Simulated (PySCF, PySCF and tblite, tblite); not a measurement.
**C₂H₉FN₂Si₂: a scan of pyramidal angle**

How do energy and shieldings of C₂H₉FN₂Si₂ (`CN1C[Si@@](N)(F)[SiH2]1`) change along pyramidal angle?

Programs: PySCF 2.14.0 with density-fitted response routines of our own, and tblite 0.8.0. All values are computed, except where a source is named. Atoms count from 0 throughout.

### 1 The starting structure

16 atoms, charge 0, multiplicity 1; geometry from: force field or distance geometry start.

Bonds of the start (Å): C0–H7 1.10, C0–H8 1.10, C0–H9 1.10, C0–N1 1.45, C2–H10 1.11, C2–H11 1.09, C2–Si3 1.93, N1–C2 1.50, N1–Si6 1.72, N4–H12 1.02, N4–H13 1.01, Si3–F5 1.58, Si3–N4 1.71, Si3–Si6 2.23, Si6–H14 1.49, Si6–H15 1.48.

### 2 GFN2-xTB relaxation, start minimum

The job: settings as JSON, then the geometry in Å.

```
{"job": {"xc": "GFN2-xTB", "basis": "xTB", "kind": "relax"}, "charge": 0, "multiplicity": 1}
C     -2.199300    -0.453600     0.226500
N     -0.778200    -0.210400     0.336800
C     -0.104300    -0.501400    -0.967300
Si     1.562200     0.347000    -0.475100
N      2.714400    -0.724200     0.189500
F      2.196900     1.189100    -1.653600
Si    -0.041000     1.287200     0.764400
H     -2.671300     0.198700    -0.521000
H     -2.703200    -0.277000     1.187500
H     -2.407900    -1.495100    -0.041200
H     -0.567400    -0.010500    -1.846800
H      0.005100    -1.566800    -1.191400
H      2.257800    -1.309900     0.888600
H      3.441400    -0.199100     0.664800
H      0.132400     1.350200     2.244600
H     -0.845400     2.384900     0.182400
```

The run is started by

```sh
> OMP_NUM_THREADS=1 python ens_run.py task.json out
```

The driver reads the study from task.json and runs its stages one after another.

Log:

```text
step      E/eV     max force
  0    -624.50038    1.985
  1    -624.62656    0.769
  2    -624.68034    0.464
  3    -624.72073    0.551
  4    -624.76674    0.481
  5    -624.79755    0.484
  6    -624.82348    0.433
  7    -624.84804    0.408
  8    -624.86880    0.435
  9    -624.89012    0.422
 10    -624.91231    0.551
 11    -624.93132    0.523
 12    -624.94857    0.366
 13    -624.96381    0.367
 14    -624.97492    0.264
 15    -624.98407    0.250
 16    -624.99232    0.255
 17    -624.99958    0.213
 18    -625.00549    0.187
 19    -625.00972    0.134
 20    -625.01283    0.129
 21    -625.01598    0.133
 22    -625.01967    0.181
 23    -625.02391    0.177
 24    -625.02806    0.136
 25    -625.03128    0.123
 26    -625.03365    0.110
 27    -625.03558    0.102
 28    -625.03744    0.101
 29    -625.03960    0.099
 30    -625.04170    0.111
 31    -625.04319    0.086
 32    -625.04418    0.079
 33    -625.04516    0.076
 34    -625.04646    0.094
 35    -625.04801    0.120
 36    -625.04944    0.098
 37    -625.05063    0.074
 38    -625.05183    0.088
 39    -625.05349    0.114
 40    -625.05557    0.138
 41    -625.05806    0.145
 42    -625.06051    0.125
 43    -625.06271    0.118
 44    -625.06497    0.134
 45    -625.06761    0.136
 46    -625.07005    0.124
 47    -625.07166    0.081
 48    -625.07248    0.068
 49    -625.07288    0.121
 50    -625.07348    0.059
 51    -625.07422    0.070
 52    -625.07482    0.082
 53    -625.07530    0.055
 54    -625.07567    0.043
 55    -625.07612    0.038
 56    -625.07649    0.038
 57    -625.07677    0.042
 58    -625.07703    0.045
 59    -625.07730    0.043
 60    -625.07765    0.038
 61    -625.07808    0.062
 62    -625.07853    0.067
 63    -625.07892    0.055
 64    -625.07928    0.055
 65    -625.07964    0.052
 66    -625.08000    0.049
 67    -625.08031    0.044
 68    -625.08058    0.038
 69    -625.08088    0.050
 70    -625.08127    0.063
 71    -625.08171    0.052
 72    -625.08208    0.043
 73    -625.08236    0.047
 74    -625.08261    0.046
 75    -625.08292    0.052
 76    -625.08321    0.046
 77    -625.08343    0.031
 78    -625.08357    0.029
 79    -625.08363    0.020
 80    -625.08367    0.013
 81    -625.08370    0.016
 82    -625.08374    0.020
 83    -625.08378    0.019
 84    -625.08384    0.020
 85    -625.08390    0.020
 86    -625.08398    0.019
 87    -625.08407    0.023
 88    -625.08416    0.024
 89    -625.08426    0.023
 90    -625.08434    0.021
 91    -625.08441    0.019
 92    -625.08446    0.017
 93    -625.08449    0.010
 94    -625.08451    0.010
 95    -625.08452    0.008
 96    -625.08453    0.008
 97    -625.08454    0.006
 98    -625.08455    0.006
 99    -625.08455    0.005
100    -625.08456    0.004
101    -625.08456    0.004
102    -625.08456    0.004
103    -625.08456    0.004
104    -625.08457    0.003
105    -625.08457    0.004
106    -625.08457    0.004
107    -625.08457    0.005
108    -625.08458    0.005
109    -625.08458    0.005
110    -625.08458    0.005
111    -625.08459    0.005
112    -625.08459    0.005
113    -625.08459    0.005
114    -625.08460    0.006
115    -625.08460    0.006
116    -625.08461    0.006
117    -625.08461    0.006
118    -625.08461    0.005
119    -625.08461    0.003
120    -625.08462    0.004
121    -625.08462    0.004
122    -625.08462    0.004
123    -625.08462    0.003
124    -625.08463    0.004
125    -625.08463    0.005
126    -625.08463    0.006
127    -625.08463    0.005
128    -625.08463    0.004
129    -625.08464    0.003
```

Relaxing gained 0.584 eV and moved the atoms by 0.44 Å on average (rms).

### 3 Relaxed scan, pyramidal angle

The job: settings as JSON, then the geometry in Å.

```
{"job": {"xc": "GFN2-xTB", "basis": "xTB", "coordinate": [["t", [6, 0, 2, 1], 0.3333333333333333], ["t", [0, 2, 6, 1], 0.3333333333333333], ["t", [2, 6, 0, 1], 0.3333333333333333]], "kind": "drive"}, "charge": 0, "multiplicity": 1}
C     -2.350686    -0.336268     0.055221
N     -0.973118     0.047895     0.096515
C     -0.060836    -0.609350    -0.836185
Si     1.514941     0.357982    -0.318184
N      2.848820    -0.665872     0.052704
F      2.137317     1.224637    -1.543890
Si    -0.160524     1.302049     0.955652
H     -2.799776    -0.117478    -0.922256
H     -2.901408     0.208526     0.819302
H     -2.461819    -1.411136     0.242664
H     -0.379879    -0.453766    -1.872581
H     -0.048044    -1.690476    -0.664251
H      2.773876    -1.334414     0.800125
H      3.774729    -0.271894     0.018583
H     -0.245791     1.100811     2.413909
H     -0.675403     2.657698     0.691261
```

Log:

```text
point  coordinate     E/eV
  0      3.900     -625.08460
  1      5.100     -625.08443
```

### 4 Relaxed scan, pyramidal angle

job is that of step 3.

Log:

```text
point  coordinate     E/eV
  0      2.800     -625.08440
  1      1.500     -625.08395
  2      0.100     -625.08313
  3     -1.300     -625.08278
  4     -2.600     -625.08171
  5     -3.800     -625.08042
  6     -5.000     -625.08012
```

The highest point is number 6, 0.1 kcal/mol above the first.

### 5 Shieldings, coordinate held at -5: BP86/pcSseg-1

The job: settings as JSON, then the geometry in Å.

```
{"job": {"kind": "nmr", "xc": "BP86", "basis": "pcSseg-1", "every": 1, "pop": false}, "charge": 0, "multiplicity": 1}
C     -2.353347    -0.318607     0.034464
N     -0.996443     0.134127     0.004495
C     -0.062255    -0.592942    -0.851869
Si     1.513771     0.370593    -0.327137
N      2.840364    -0.663364     0.043763
F      2.149863     1.242994    -1.540819
Si    -0.157462     1.290206     0.969411
H     -2.801238    -0.280319    -0.965604
H     -2.933038     0.318409     0.699316
H     -2.422179    -1.353606     0.394801
H     -0.355658    -0.503141    -1.902773
H     -0.059430    -1.661687    -0.611240
H      2.759714    -1.334735     0.788010
H      3.768328    -0.273764     0.017028
H     -0.182482     1.011040     2.420097
H     -0.717956     2.639361     0.799068
```

Log:

```text
coarse grid: 14216 points
cycle   1  E = -869.8388802744  dE =  6.843e-01  |g| = 8.715e-01  |ddm| = 3.718e+00
cycle   2  E = -869.3405101038  dE =  4.984e-01  |g| = 1.772e+00  |ddm| = 2.973e+00
cycle   3  E = -869.9831857690  dE = -6.427e-01  |g| = 2.239e-01  |ddm| = 2.458e+00
cycle   4  E = -869.9936417636  dE = -1.046e-02  |g| = 8.513e-02  |ddm| = 3.009e-01
cycle   5  E = -869.9948377904  dE = -1.196e-03  |g| = 3.291e-02  |ddm| = 1.195e-01
cycle   6  E = -869.9950952403  dE = -2.574e-04  |g| = 1.001e-02  |ddm| = 5.165e-02
cycle   7  E = -869.9951194503  dE = -2.421e-05  |g| = 3.042e-03  |ddm| = 1.518e-02
cycle   8  E = -869.9951216445  dE = -2.194e-06  |g| = 5.215e-04  |ddm| = 3.904e-03
final grid: 128208 points
cycle   9  E = -870.0484374432  dE = -3.901e-05  |g| = 6.836e-03  |ddm| = 2.541e-02
cycle  10  E = -870.0484213830  dE =  1.606e-05  |g| = 1.116e-02  |ddm| = 1.448e-02
cycle  11  E = -870.0484456372  dE = -2.425e-05  |g| = 1.427e-03  |ddm| = 1.091e-02
cycle  12  E = -870.0484460245  dE = -3.873e-07  |g| = 4.424e-04  |ddm| = 1.757e-03
cycle  13  E = -870.0484460242  dE =  3.652e-10  |g| = 1.203e-04  |ddm| = 4.055e-04
cycle  14  E = -870.0484460272  dE = -3.053e-09  |g| = 4.012e-05  |ddm| = 1.885e-04
cycle  15  E = -870.0484460276  dE = -3.411e-10  |g| = 1.303e-05  |ddm| = 5.900e-05
converged SCF energy = -870.0484460276

GIAO shielding tensors (ppm)
atom      isotropic    diamagn.    paramagn.     s11        s22        s33       span
  0 C      139.628     243.296    -103.668    114.460    123.705    180.718     66.258
  1 N      242.273     331.281     -89.009    207.867    237.932    281.019     73.152
  2 C      112.878     255.103    -142.225     64.771    114.342    159.519     94.748
  3 Si     314.070     879.254    -565.185    245.766    312.860    383.582    137.816
  4 N      234.264     316.636     -82.372    190.827    249.902    262.061     71.234
  5 F      341.583     468.565    -126.982    293.934    352.096    378.721     84.787
  6 Si     352.866     883.587    -530.721    237.188    338.232    483.178    245.990
  7 H       28.964      28.731       0.233     24.814     26.721     35.358     10.543
  8 H       28.734      29.075      -0.341     23.952     27.014     35.237     11.285
  9 H       28.991      29.259      -0.268     24.733     27.089     35.153     10.420
 10 H       28.143      32.446      -4.303     24.947     26.379     33.102      8.155
 11 H       28.554      33.642      -5.088     25.331     27.246     33.085      7.753
 12 H       31.336      31.817      -0.482     24.316     27.828     41.863     17.547
 13 H       30.857      28.297       2.560     23.965     27.460     41.147     17.183
 14 H       25.864      30.749      -4.884     22.602     23.697     31.295      8.693
 15 H       25.782      30.388      -4.606     22.341     23.627     31.376      9.035
```

Wall time 46 s (1 thread of Intel Xeon Platinum 8488C, shared host); peak memory 0.67 GiB.

This run: HOMO -5.03 eV, LUMO -0.96 eV; dipole 2.19 D.

### 6 Shieldings, coordinate held at 0.1: BP86/pcSseg-1

The job: settings as JSON, then the geometry in Å.

```
{"job": {"kind": "nmr", "xc": "BP86", "basis": "pcSseg-1", "every": 1, "pop": false}, "charge": 0, "multiplicity": 1}
C     -2.352023    -0.332676     0.046824
N     -0.984275     0.086765     0.055146
C     -0.060999    -0.601948    -0.842873
Si     1.515697     0.359463    -0.316148
N      2.847384    -0.667587     0.054600
F      2.145593     1.228952    -1.535700
Si    -0.161789     1.305809     0.953325
H     -2.822999    -0.143034    -0.926376
H     -2.901915     0.213374     0.810593
H     -2.432706    -1.406591     0.256876
H     -0.362817    -0.473157    -1.887778
H     -0.058534    -1.678242    -0.641060
H      2.774759    -1.334365     0.803730
H      3.774138    -0.276032     0.015376
H     -0.245678     1.084520     2.409316
H     -0.675579     2.665095     0.707866
```

Log:

```text
coarse grid: 14216 points
cycle   1  E = -869.8392852215  dE =  6.849e-01  |g| = 8.717e-01  |ddm| = 3.717e+00
cycle   2  E = -869.3430552023  dE =  4.962e-01  |g| = 1.770e+00  |ddm| = 2.973e+00
cycle   3  E = -869.9836574819  dE = -6.406e-01  |g| = 2.222e-01  |ddm| = 2.459e+00
cycle   4  E = -869.9939678392  dE = -1.031e-02  |g| = 8.488e-02  |ddm| = 3.010e-01
cycle   5  E = -869.9951546917  dE = -1.187e-03  |g| = 3.269e-02  |ddm| = 1.180e-01
cycle   6  E = -869.9954057138  dE = -2.510e-04  |g| = 9.972e-03  |ddm| = 5.096e-02
cycle   7  E = -869.9954303433  dE = -2.463e-05  |g| = 3.022e-03  |ddm| = 1.518e-02
cycle   8  E = -869.9954324634  dE = -2.120e-06  |g| = 5.092e-04  |ddm| = 3.878e-03
final grid: 128208 points
cycle   9  E = -870.0485630936  dE = -3.954e-05  |g| = 6.854e-03  |ddm| = 2.503e-02
cycle  10  E = -870.0485463918  dE =  1.670e-05  |g| = 1.126e-02  |ddm| = 1.487e-02
cycle  11  E = -870.0485711608  dE = -2.477e-05  |g| = 1.463e-03  |ddm| = 1.132e-02
cycle  12  E = -870.0485715520  dE = -3.912e-07  |g| = 4.816e-04  |ddm| = 1.858e-03
cycle  13  E = -870.0485715987  dE = -4.670e-08  |g| = 1.342e-04  |ddm| = 4.672e-04
cycle  14  E = -870.0485716026  dE = -3.988e-09  |g| = 4.007e-05  |ddm| = 2.078e-04
cycle  15  E = -870.0485716030  dE = -3.447e-10  |g| = 1.285e-05  |ddm| = 5.875e-05
converged SCF energy = -870.0485716030

GIAO shielding tensors (ppm)
atom      isotropic    diamagn.    paramagn.     s11        s22        s33       span
  0 C      139.592     243.247    -103.655    114.403    123.560    180.812     66.409
  1 N      242.858     331.459     -88.601    207.956    238.290    282.329     74.372
  2 C      112.627     254.961    -142.334     64.186    114.530    159.166     94.980
  3 Si     314.334     879.279    -564.945    245.768    313.388    383.846    138.078
  4 N      234.894     316.620     -81.727    190.934    250.307    263.439     72.505
  5 F      340.209     468.549    -128.340    292.905    351.630    376.091     83.186
  6 Si     353.063     883.591    -530.529    237.623    339.014    482.551    244.927
  7 H       28.857      28.627       0.230     24.572     26.764     35.235     10.664
  8 H       28.732      29.110      -0.377     23.938     27.027     35.231     11.293
  9 H       29.060      29.281      -0.221     24.915     27.018     35.247     10.332
 10 H       28.167      32.490      -4.323     25.023     26.508     32.971      7.948
 11 H       28.497      33.550      -5.053     25.264     27.038     33.190      7.926
 12 H       31.344      31.776      -0.432     24.303     27.795     41.935     17.632
 13 H       30.852      28.283       2.569     23.943     27.473     41.140     17.198
 14 H       25.870      30.744      -4.874     22.532     23.694     31.385      8.853
 15 H       25.740      30.321      -4.581     22.377     23.557     31.286      8.909
```

Run time: 50 s. Hardware: 1 thread of Intel Xeon Platinum 8488C, shared host; peak memory 0.69 GiB.

Key values: HOMO -5.02 eV, LUMO -0.90 eV; dipole 2.15 D.

### 7 Shieldings, coordinate held at 5.1: BP86/pcSseg-1

The job: settings as JSON, then the geometry in Å.

```
{"job": {"kind": "nmr", "xc": "BP86", "basis": "pcSseg-1", "every": 1, "pop": false}, "charge": 0, "multiplicity": 1}
C     -2.347714    -0.336046     0.056440
N     -0.967893     0.038864     0.106695
C     -0.058599    -0.609526    -0.835287
Si     1.516445     0.360744    -0.320664
N      2.848950    -0.664086     0.052196
F      2.139138     1.224551    -1.548419
Si    -0.160133     1.305916     0.951936
H     -2.790430    -0.110865    -0.922616
H     -2.899424     0.209453     0.819319
H     -2.466556    -1.410662     0.239671
H     -0.384222    -0.447925    -1.868813
H     -0.041758    -1.691698    -0.670741
H      2.773579    -1.327805     0.803852
H      3.776222    -0.273871     0.012051
H     -0.248489     1.107768     2.410188
H     -0.676924     2.660675     0.683814
```

Log:

```text
coarse grid: 14216 points
cycle   1  E = -869.8392417805  dE =  6.837e-01  |g| = 8.714e-01  |ddm| = 3.717e+00
cycle   2  E = -869.3439459858  dE =  4.953e-01  |g| = 1.768e+00  |ddm| = 2.970e+00
cycle   3  E = -869.9835791749  dE = -6.396e-01  |g| = 2.212e-01  |ddm| = 2.457e+00
cycle   4  E = -869.9938233863  dE = -1.024e-02  |g| = 8.500e-02  |ddm| = 3.018e-01
cycle   5  E = -869.9950131152  dE = -1.190e-03  |g| = 3.265e-02  |ddm| = 1.176e-01
cycle   6  E = -869.9952627498  dE = -2.496e-04  |g| = 9.987e-03  |ddm| = 5.077e-02
cycle   7  E = -869.9952874350  dE = -2.469e-05  |g| = 3.020e-03  |ddm| = 1.516e-02
cycle   8  E = -869.9952895463  dE = -2.111e-06  |g| = 5.108e-04  |ddm| = 3.870e-03
final grid: 128208 points
cycle   9  E = -870.0486048139  dE = -3.876e-05  |g| = 6.905e-03  |ddm| = 2.561e-02
cycle  10  E = -870.0485876268  dE =  1.719e-05  |g| = 1.138e-02  |ddm| = 1.513e-02
cycle  11  E = -870.0486131027  dE = -2.548e-05  |g| = 1.483e-03  |ddm| = 1.151e-02
cycle  12  E = -870.0486135051  dE = -4.024e-07  |g| = 4.941e-04  |ddm| = 1.886e-03
cycle  13  E = -870.0486135504  dE = -4.533e-08  |g| = 1.383e-04  |ddm| = 4.902e-04
cycle  14  E = -870.0486135547  dE = -4.282e-09  |g| = 4.004e-05  |ddm| = 2.120e-04
cycle  15  E = -870.0486135550  dE = -3.470e-10  |g| = 1.268e-05  |ddm| = 5.797e-05
converged SCF energy = -870.0486135550

GIAO shielding tensors (ppm)
atom      isotropic    diamagn.    paramagn.     s11        s22        s33       span
  0 C      139.623     243.231    -103.609    114.488    123.588    180.791     66.303
  1 N      242.055     331.269     -89.214    208.169    237.382    280.614     72.444
  2 C      112.693     254.965    -142.273     64.646    114.528    158.904     94.258
  3 Si     314.630     879.276    -564.646    246.438    313.461    383.990    137.552
  4 N      235.074     316.668     -81.594    190.897    250.408    263.917     73.020
  5 F      339.175     468.554    -129.379    292.799    350.886    373.840     81.041
  6 Si     352.685     883.574    -530.889    237.971    337.931    482.155    244.184
  7 H       28.928      28.726       0.202     24.697     26.911     35.176     10.479
  8 H       28.731      29.101      -0.370     23.948     27.010     35.235     11.288
  9 H       29.021      29.207      -0.187     24.825     26.899     35.338     10.513
 10 H       28.239      32.586      -4.347     25.180     26.634     32.902      7.722
 11 H       28.434      33.452      -5.017     25.155     26.935     33.213      8.058
 12 H       31.340      31.794      -0.454     24.294     27.815     41.911     17.618
 13 H       30.855      28.286       2.569     23.955     27.465     41.145     17.190
 14 H       25.904      30.730      -4.826     22.507     23.720     31.485      8.978
 15 H       25.723      30.338      -4.614     22.440     23.555     31.176      8.736
```

Run time: 35 s. Hardware: 1 thread of Intel Xeon Platinum 8488C, shared host; peak memory 0.69 GiB.

Key values: HOMO -5.04 eV, LUMO -0.87 eV; dipole 2.04 D.

### 8 Shieldings, coordinate held at -2.6: BP86/pcSseg-1

The job: settings as JSON, then the geometry in Å.

```
{"job": {"kind": "nmr", "xc": "BP86", "basis": "pcSseg-1", "every": 1, "pop": false}, "charge": 0, "multiplicity": 1}
C     -2.352071    -0.324877     0.037408
N     -0.989935     0.112536     0.026675
C     -0.061357    -0.596821    -0.850139
Si     1.514849     0.364718    -0.323333
N      2.839986    -0.669711     0.049376
F      2.150685     1.236310    -1.537891
Si    -0.157750     1.297043     0.962034
H     -2.818040    -0.193846    -0.947003
H     -2.914649     0.254567     0.766520
H     -2.423564    -1.387111     0.304354
H     -0.358782    -0.489179    -1.898409
H     -0.058142    -1.669550    -0.627675
H      2.758541    -1.337689     0.796413
H      3.769500    -0.284578     0.016898
H     -0.216396     1.051215     2.416976
H     -0.690637     2.652717     0.749342
```

Log:

```text
coarse grid: 14216 points
cycle   1  E = -869.8392070313  dE =  6.849e-01  |g| = 8.716e-01  |ddm| = 3.718e+00
cycle   2  E = -869.3425213534  dE =  4.967e-01  |g| = 1.770e+00  |ddm| = 2.972e+00
cycle   3  E = -869.9835279415  dE = -6.410e-01  |g| = 2.232e-01  |ddm| = 2.458e+00
cycle   4  E = -869.9939172139  dE = -1.039e-02  |g| = 8.497e-02  |ddm| = 3.007e-01
cycle   5  E = -869.9951088516  dE = -1.192e-03  |g| = 3.274e-02  |ddm| = 1.188e-01
cycle   6  E = -869.9953621112  dE = -2.533e-04  |g| = 9.974e-03  |ddm| = 5.121e-02
cycle   7  E = -869.9953864379  dE = -2.433e-05  |g| = 3.034e-03  |ddm| = 1.518e-02
cycle   8  E = -869.9953885999  dE = -2.162e-06  |g| = 5.165e-04  |ddm| = 3.894e-03
final grid: 128208 points
cycle   9  E = -870.0485732708  dE = -3.950e-05  |g| = 6.838e-03  |ddm| = 2.541e-02
cycle  10  E = -870.0485567290  dE =  1.654e-05  |g| = 1.119e-02  |ddm| = 1.469e-02
cycle  11  E = -870.0485813423  dE = -2.461e-05  |g| = 1.449e-03  |ddm| = 1.114e-02
cycle  12  E = -870.0485817157  dE = -3.735e-07  |g| = 4.666e-04  |ddm| = 1.821e-03
cycle  13  E = -870.0485817613  dE = -4.559e-08  |g| = 1.301e-04  |ddm| = 4.439e-04
cycle  14  E = -870.0485817650  dE = -3.697e-09  |g| = 4.012e-05  |ddm| = 2.024e-04
cycle  15  E = -870.0485817654  dE = -3.479e-10  |g| = 1.292e-05  |ddm| = 5.889e-05
converged SCF energy = -870.0485817654

GIAO shielding tensors (ppm)
atom      isotropic    diamagn.    paramagn.     s11        s22        s33       span
  0 C      139.585     243.246    -103.661    114.375    123.525    180.855     66.479
  1 N      242.768     331.393     -88.625    207.887    238.107    282.310     74.423
  2 C      112.682     255.038    -142.357     64.456    114.317    159.272     94.816
  3 Si     314.300     879.267    -564.967    245.902    313.133    383.865    137.963
  4 N      234.626     316.653     -82.027    190.888    250.129    262.860     71.972
  5 F      341.035     468.532    -127.497    293.704    352.091    377.310     83.606
  6 Si     353.026     883.584    -530.558    237.615    338.685    482.777    245.162
  7 H       28.892      28.659       0.233     24.647     26.730     35.300     10.652
  8 H       28.737      29.096      -0.359     23.944     27.027     35.240     11.296
  9 H       29.047      29.282      -0.235     24.872     27.061     35.207     10.336
 10 H       28.155      32.460      -4.305     24.999     26.439     33.027      8.027
 11 H       28.529      33.597      -5.068     25.318     27.129     33.141      7.823
 12 H       31.355      31.819      -0.464     24.322     27.842     41.902     17.580
 13 H       30.857      28.302       2.555     23.960     27.454     41.158     17.197
 14 H       25.858      30.727      -4.869     22.565     23.683     31.325      8.761
 15 H       25.763      30.354      -4.591     22.351     23.594     31.343      8.992
```

It took 37 s on 1 thread of Intel Xeon Platinum 8488C, shared host; peak memory 0.69 GiB.

This run: HOMO -5.03 eV, LUMO -0.92 eV; dipole 2.18 D.

[end of part 1 of 2]
